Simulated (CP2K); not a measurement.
# GFN1-xTB run of CH6NPSi (SMILES C1NP[SiH2]1)

Aim: the vertical singlet–triplet gap of CH6NPSi at GFN1-xTB, from 2 runs. 

The calculation is run with CP2K 2026.2.

1 further run of the same task is left out (set aside as unsound or not needed). Runs told in other sessions of the task aren't counted.

### 1 The system as given

The species is CH6NPSi (10 atoms), meant as a singlet with charge 0. As SMILES, `C1NP[SiH2]1`. Geometry: relaxed at PBE0-D4/def2-TZVP.

Bond lengths: C1–N2 1.466 Å, N2–P3 1.737 Å, C1–Si4 1.900 Å, P3–Si4 2.263 Å, C1–H5 1.094 Å, C1–H6 1.100 Å, N2–H7 1.012 Å, P3–H8 1.446 Å, Si4–H9 1.486 Å, Si4–H10 1.487 Å. Some angles: C1–N2–P3 108.8°, N2–C1–Si4 91.6°, N2–P3–Si4 73.5°, C1–Si4–P3 77.1°, C1–N2–H7 117.6°, P3–N2–H7 119.0°, N2–C1–H5 113.0°, N2–C1–H6 113.4°, Si4–C1–H5 118.7°, Si4–C1–H6 110.6°.

### 2 The energy at GFN1-xTB

The input, molecule.xyz:

```xyz
10

C     -0.518900     0.753700    -0.280300
N      0.388700     0.867200     0.865200
P      0.973900    -0.716000     1.275900
Si     0.382300    -0.797300    -0.907400
H     -0.525900     1.647300    -0.910700
H     -1.554200     0.512400     0.003600
H      0.126500     1.500500     1.609100
H     -0.253100    -1.393600     1.631500
H      1.493100    -0.499900    -1.848100
H     -0.429200    -1.925500    -1.435800
```

The input, mol.inp:

```
&FORCE_EVAL
  METHOD QUICKSTEP
  &DFT
    &QS
      METHOD XTB
      EPS_DEFAULT 1.0E-10
      &XTB
        GFN_TYPE 1
        CHECK_ATOMIC_CHARGES F
      &END XTB
    &END QS
    &POISSON
      PERIODIC NONE
      POISSON_SOLVER ANALYTIC
    &END POISSON
    &SCF
      SCF_GUESS ATOMIC
      EPS_SCF 1.0E-07
      MAX_SCF 40
      &OT
        MINIMIZER CG
        PRECONDITIONER FULL_ALL
      &END OT
      &OUTER_SCF
        EPS_SCF 1.0E-07
        MAX_SCF 10
      &END OUTER_SCF
    &END SCF
    # extra output
    &PRINT
      &MOMENTS
        PERIODIC F
        REFERENCE COM
        MAX_MOMENT 1
      &END MOMENTS
      &MO_CUBES
        NLUMO 3
        NHOMO -1
        WRITE_CUBE F
      &END MO_CUBES
      &HIRSHFELD OFF
      &END HIRSHFELD
    &END PRINT
  &END DFT
  &SUBSYS
    &CELL
      ABC 11 11.6 11.5
      PERIODIC NONE
    &END CELL
    &TOPOLOGY
      COORD_FILE_NAME molecule.xyz
      COORD_FILE_FORMAT XYZ
      &CENTER_COORDINATES
      &END CENTER_COORDINATES
    &END TOPOLOGY
  &END SUBSYS
&END FORCE_EVAL

&GLOBAL
  PROJECT mol
  RUN_TYPE ENERGY
  PRINT_LEVEL MEDIUM
&END GLOBAL
```

Command:

```console
$ OMP_NUM_THREADS=1 cp2k.psmp -i mol.inp -o mol.out
```

The program printed:

```text
CP2K| version string:                                       CP2K version 2026.2
 CP2K| Input file name                                                   mol.inp

 GLOBAL| Basis set file name                                           BASIS_SET
 GLOBAL| Potential file name                                           POTENTIAL
 GLOBAL| Coordinate file name                                       molecule.xyz
 GLOBAL| Method name                                                        CP2K
 GLOBAL| Project name                                                        mol
 GLOBAL| Run type                                                         ENERGY
 GLOBAL| FFT library                                                       FFTW3
 GLOBAL| Diagonalization library                                       ScaLAPACK
 GLOBAL| Global print level                                               MEDIUM
 GLOBAL| Total number of message passing processes                             1
 GLOBAL| Number of threads for this process                                    1
 GLOBAL| CPU model name                                 Intel(R) Xeon(R) 6975P-C

 CELL| Volume [angstrom^3]:                                          1467.400000
 CELL| Vector a [angstrom]:      11.000     0.000     0.000   |a| =    11.000000
 CELL| Vector b [angstrom]:       0.000    11.600     0.000   |b| =    11.600000
 CELL| Vector c [angstrom]:       0.000     0.000    11.500   |c| =    11.500000
 CELL| Angle (b,c), alpha [degree]:                                    90.000000
 CELL| Angle (a,c), beta  [degree]:                                    90.000000
 CELL| Angle (a,b), gamma [degree]:                                    90.000000
 CELL| Numerically orthorhombic:                                             YES
 CELL| Periodicity                                                          NONE

 GENERATE|  Preliminary Number of Bonds generated:                             0
 GENERATE|  Achieved consistency in connectivity generation.

 xTB| Parameter file                                             xTB1_parameters
 xTB| Basis expansion STO-NG                                                   6
 xTB| Basis expansion STO-NG for Hydrogen                                      4
 xTB| Repulsive pair potential accuracy                               0.1000E-09
 xTB| Repulsive enhancement factor                                      0.000000
 xTB| Halogen interaction potential                                            T
 xTB| Halogen interaction potential cutoff radius                         20.000
 xTB| Nonbonded interactions                                                   F
 xTB| vdW potential type:                                              DFTD3(BJ)
 xTB| D3 Dispersion: Parameter                                         dftd3.dat
 xTB| Huckel constants ks kp kd                        1.850     2.250     2.000
 xTB| Huckel constants ksp k2sh                                  2.080     2.850
 xTB| Mataga-Nishimoto exponent                                            2.000
 xTB| Repulsion potential exponent                                         1.500
 xTB| Coordination number scaling kcn(s) kcn(p) kc     0.006    -0.003    -0.005
 xTB| Electronegativity scaling                                           -0.007
 xTB| Halogen potential scaling kxr kx2                          1.300     0.440
 xTB| SCC mixer:                                                       AUTO
 xTB| tblite accuracy:                                                 1.000E+00
 xTB| tblite SCC mixer damping:                                            0.400
 xTB| tblite SCC mixer iterations:                                           250
 xTB| tblite SCC mixer memory:                                               250
 xTB| tblite SCC mixer solver:                                         GVD
 xTB| tblite SCC mixer omega0:                                         1.000E-02
 xTB| tblite SCC mixer min weight:                                     1.000E+00
 xTB| tblite SCC mixer max weight:                                     1.000E+05
 xTB| tblite SCC mixer weight factor:                                  1.000E-02

 vdW POTENTIAL|                                                   Pair Potential
 vdW POTENTIAL|          DFT-D3 (Version 3.1)
 vdW POTENTIAL|          Potential Form: S. Grimme et al, JCP 132: 154104 (2010)
 vdW POTENTIAL|          BJ Damping: S. Grimme et al, JCC 32: 1456 (2011)
 vdW POTENTIAL|          Cutoff Radius [Bohr]:                             15.00
 vdW POTENTIAL|          s6 Scaling Factor:                               1.0000
 vdW POTENTIAL|          a1 Damping Factor:                               0.6300
 vdW POTENTIAL|          s8 Scaling Factor:                               2.4000
 vdW POTENTIAL|          a2 Damping Factor:                               5.0000
 vdW POTENTIAL|          Cutoff for CN calculation:                   0.1000E-05

 ATOMIC KIND INFORMATION

  1. Atomic kind: C                                     Number of atoms:       1

     Orbital Basis Set                                             Carbon_STO-6G

       Number of orbital shell sets:                                           2
       Number of orbital shells:                                               2
       Number of primitive Cartesian functions:                               12
       Number of Cartesian basis functions:                                    4
       Number of spherical basis functions:                                    4
       Norm type:                                                              2

[... 117 lines left out ...]

 POISSON| Solver                                                        ANALYTIC
 POISSON| Periodicity                                                       NONE

 Extrapolation method: initial_guess

 Number of electrons:                                                         24
 Number of occupied orbitals:                                                 12
 Number of molecular orbitals:                                                12

 Number of orbital functions:                                                 38
 Number of independent orbital functions:                                     38

 SCF WAVEFUNCTION OPTIMIZATION

  ----------------------------------- OT ---------------------------------------
  Minimizer      : CG                  : conjugate gradient
  Preconditioner : FULL_ALL            : diagonalization, state selective
  Precond_solver : DEFAULT
  Line search    : 2PNT                : 2 energies, one gradient
  stepsize       :    0.15000000                  energy_gap     :    0.08000000
  eps_taylor     :   0.10000E-15                  max_taylor     :             4
  ----------------------------------- OT ---------------------------------------

  Step     Update method      Time    Convergence         Total energy    Change
  ------------------------------------------------------------------------------
     1 OT CG       0.15E+00    0.0     0.05399547       -12.9528173586 -1.30E+01
     - OT LS       0.64E-01    0.0                      -12.9180198564
     2 OT CG       0.64E-01    0.0     0.01715387       -12.9975981740 -4.48E-02
[... 27 lines of this table left out ...]
    16 OT CG       0.10E+00    0.0     0.00000008       -13.0031075167 -5.35E-13

  *** SCF run converged in    16 steps ***

  Core Hamiltonian energy:                                    -13.12301412535625
  Repulsive potential energy:                                   0.10757325446258
  Electronic energy:                                            0.01558125043102
  DFTB3 3rd order energy:                                       0.00052525998735
  Dispersion energy:                                           -0.00377315620398
  Correction for halogen bonding:                               0.00000000000000

  Total energy:                                               -13.00310751667928

  outer SCF iter =    1 RMS gradient =   0.77E-07 energy =        -13.0031075167
  outer SCF loop converged in   1 iterations or   31 steps

 MULLIKEN POPULATION ANALYSIS

  # Atom   Element   Kind        Atomic population                    Net charge
       1     C          1                 4.007112                     -0.007112
       2     N          2                 5.382420                     -0.382420
       3     P          3                 4.960999                      0.039001
[... 6 lines of this table left out ...]
      10     H          5                 1.069338                     -0.069338
 # Total charge                          24.000000                      0.000000

 TB_DIPOLE| Dipole type                                             non-periodic
 TB_DIPOLE| Ref. Point [Bohr]      11.25922738      10.73529388      11.52326370
 TB_DIPOLE| Moment [a.u.]          -0.21702873      -0.06600225       0.07590552
 TB_DIPOLE| Moment [Debye]         -0.55163196      -0.16776097       0.19293258
 TB_DIPOLE| Derivative [a.u.]       0.00000000       0.00000000       0.00000000

 -------------------------------------------------------------------------------
 ----                             MULTIGRID INFO                            ----
 -------------------------------------------------------------------------------
 total grid count     :          5852              cutoff [a.u.]            1.00

 PW_GRID| Information for grid number                                          2
 PW_GRID| Cutoff [a.u.]                                                      1.0
 PW_GRID| spherical cutoff:                                                   NO
 PW_GRID|   Bounds   1             -4       4                Points:           9
 PW_GRID|   Bounds   2             -4       4                Points:           9
 PW_GRID|   Bounds   3             -4       4                Points:           9
 PW_GRID| Volume element (a.u.^3)   13.58         Volume (a.u.^3)      9902.5062
 PW_GRID| Grid span                                                    FULLSPACE

 POISSON| Solver                                                        ANALYTIC
 POISSON| Periodicity                                                       NONE

  Eigenvalues of the occupied subspace spin            1
 ---------------------------------------------
      -0.76289631     -0.69670539     -0.62918336     -0.58159225
      -0.53986882     -0.52441701     -0.50009480     -0.46662906
      -0.44976123     -0.42608368     -0.39139289     -0.38251065
 Fermi Energy [eV] :  -10.408644

 ENERGY| Total FORCE_EVAL ( QS ) energy [hartree]            -13.003107516679277

 MEMORY| Estimated peak process memory [MiB]                                 218

 -------------------------------------------------------------------------------
 ----                             MULTIGRID INFO                            ----
 -------------------------------------------------------------------------------
 total grid count     :         15229              cutoff [a.u.]            1.00

 -------------------------------------------------------------------------------
 -                                                                             -
 -                                T I M I N G                                  -
 -                                                                             -
 -------------------------------------------------------------------------------
 SUBROUTINE                       CALLS  ASD         SELF TIME        TOTAL TIME
                                MAXIMUM       AVERAGE  MAXIMUM  AVERAGE  MAXIMUM
 CP2K                                 1  1.0    0.008    0.008    0.309    0.309
 qs_energies                          1  2.0    0.000    0.000    0.219    0.219
 scf_env_do_scf                       1  3.0    0.000    0.000    0.203    0.203
 scf_env_do_scf_inner_loop           31  4.0    0.002    0.002    0.197    0.197
 qs_scf_new_mos                      31  5.0    0.000    0.000    0.182    0.182
 qs_scf_loop_do_ot                   31  6.0    0.000    0.000    0.181    0.181
 ot_scf_mini                         31  7.0    0.000    0.000    0.171    0.171
 dbcsr_multiply_generic             601 10.1    0.009    0.009    0.166    0.166
 ot_mini                             31  8.0    0.000    0.000    0.098    0.098
 qs_ot_get_derivative                16  9.0    0.000    0.000    0.085    0.085
 make_m2s                          1202 11.1    0.005    0.005    0.084    0.084
 qs_init_subsys                       1  2.0    0.002    0.002    0.080    0.080
 qs_ot_get_derivative_taylor         16 10.0    0.000    0.000    0.070    0.070
 qs_dispersion_pairpot_init           1  3.0    0.067    0.067    0.067    0.067
 make_images                       1202 12.1    0.011    0.011    0.052    0.052
 -------------------------------------------------------------------------------

 -------------------------------------------------------------------------------
```

Wall time 1.2 s (1 thread of Intel Xeon 6975P-C (Granite Rapids), shared host); peak memory 0.21 GiB.

(Part 1 of 2 ends here.)
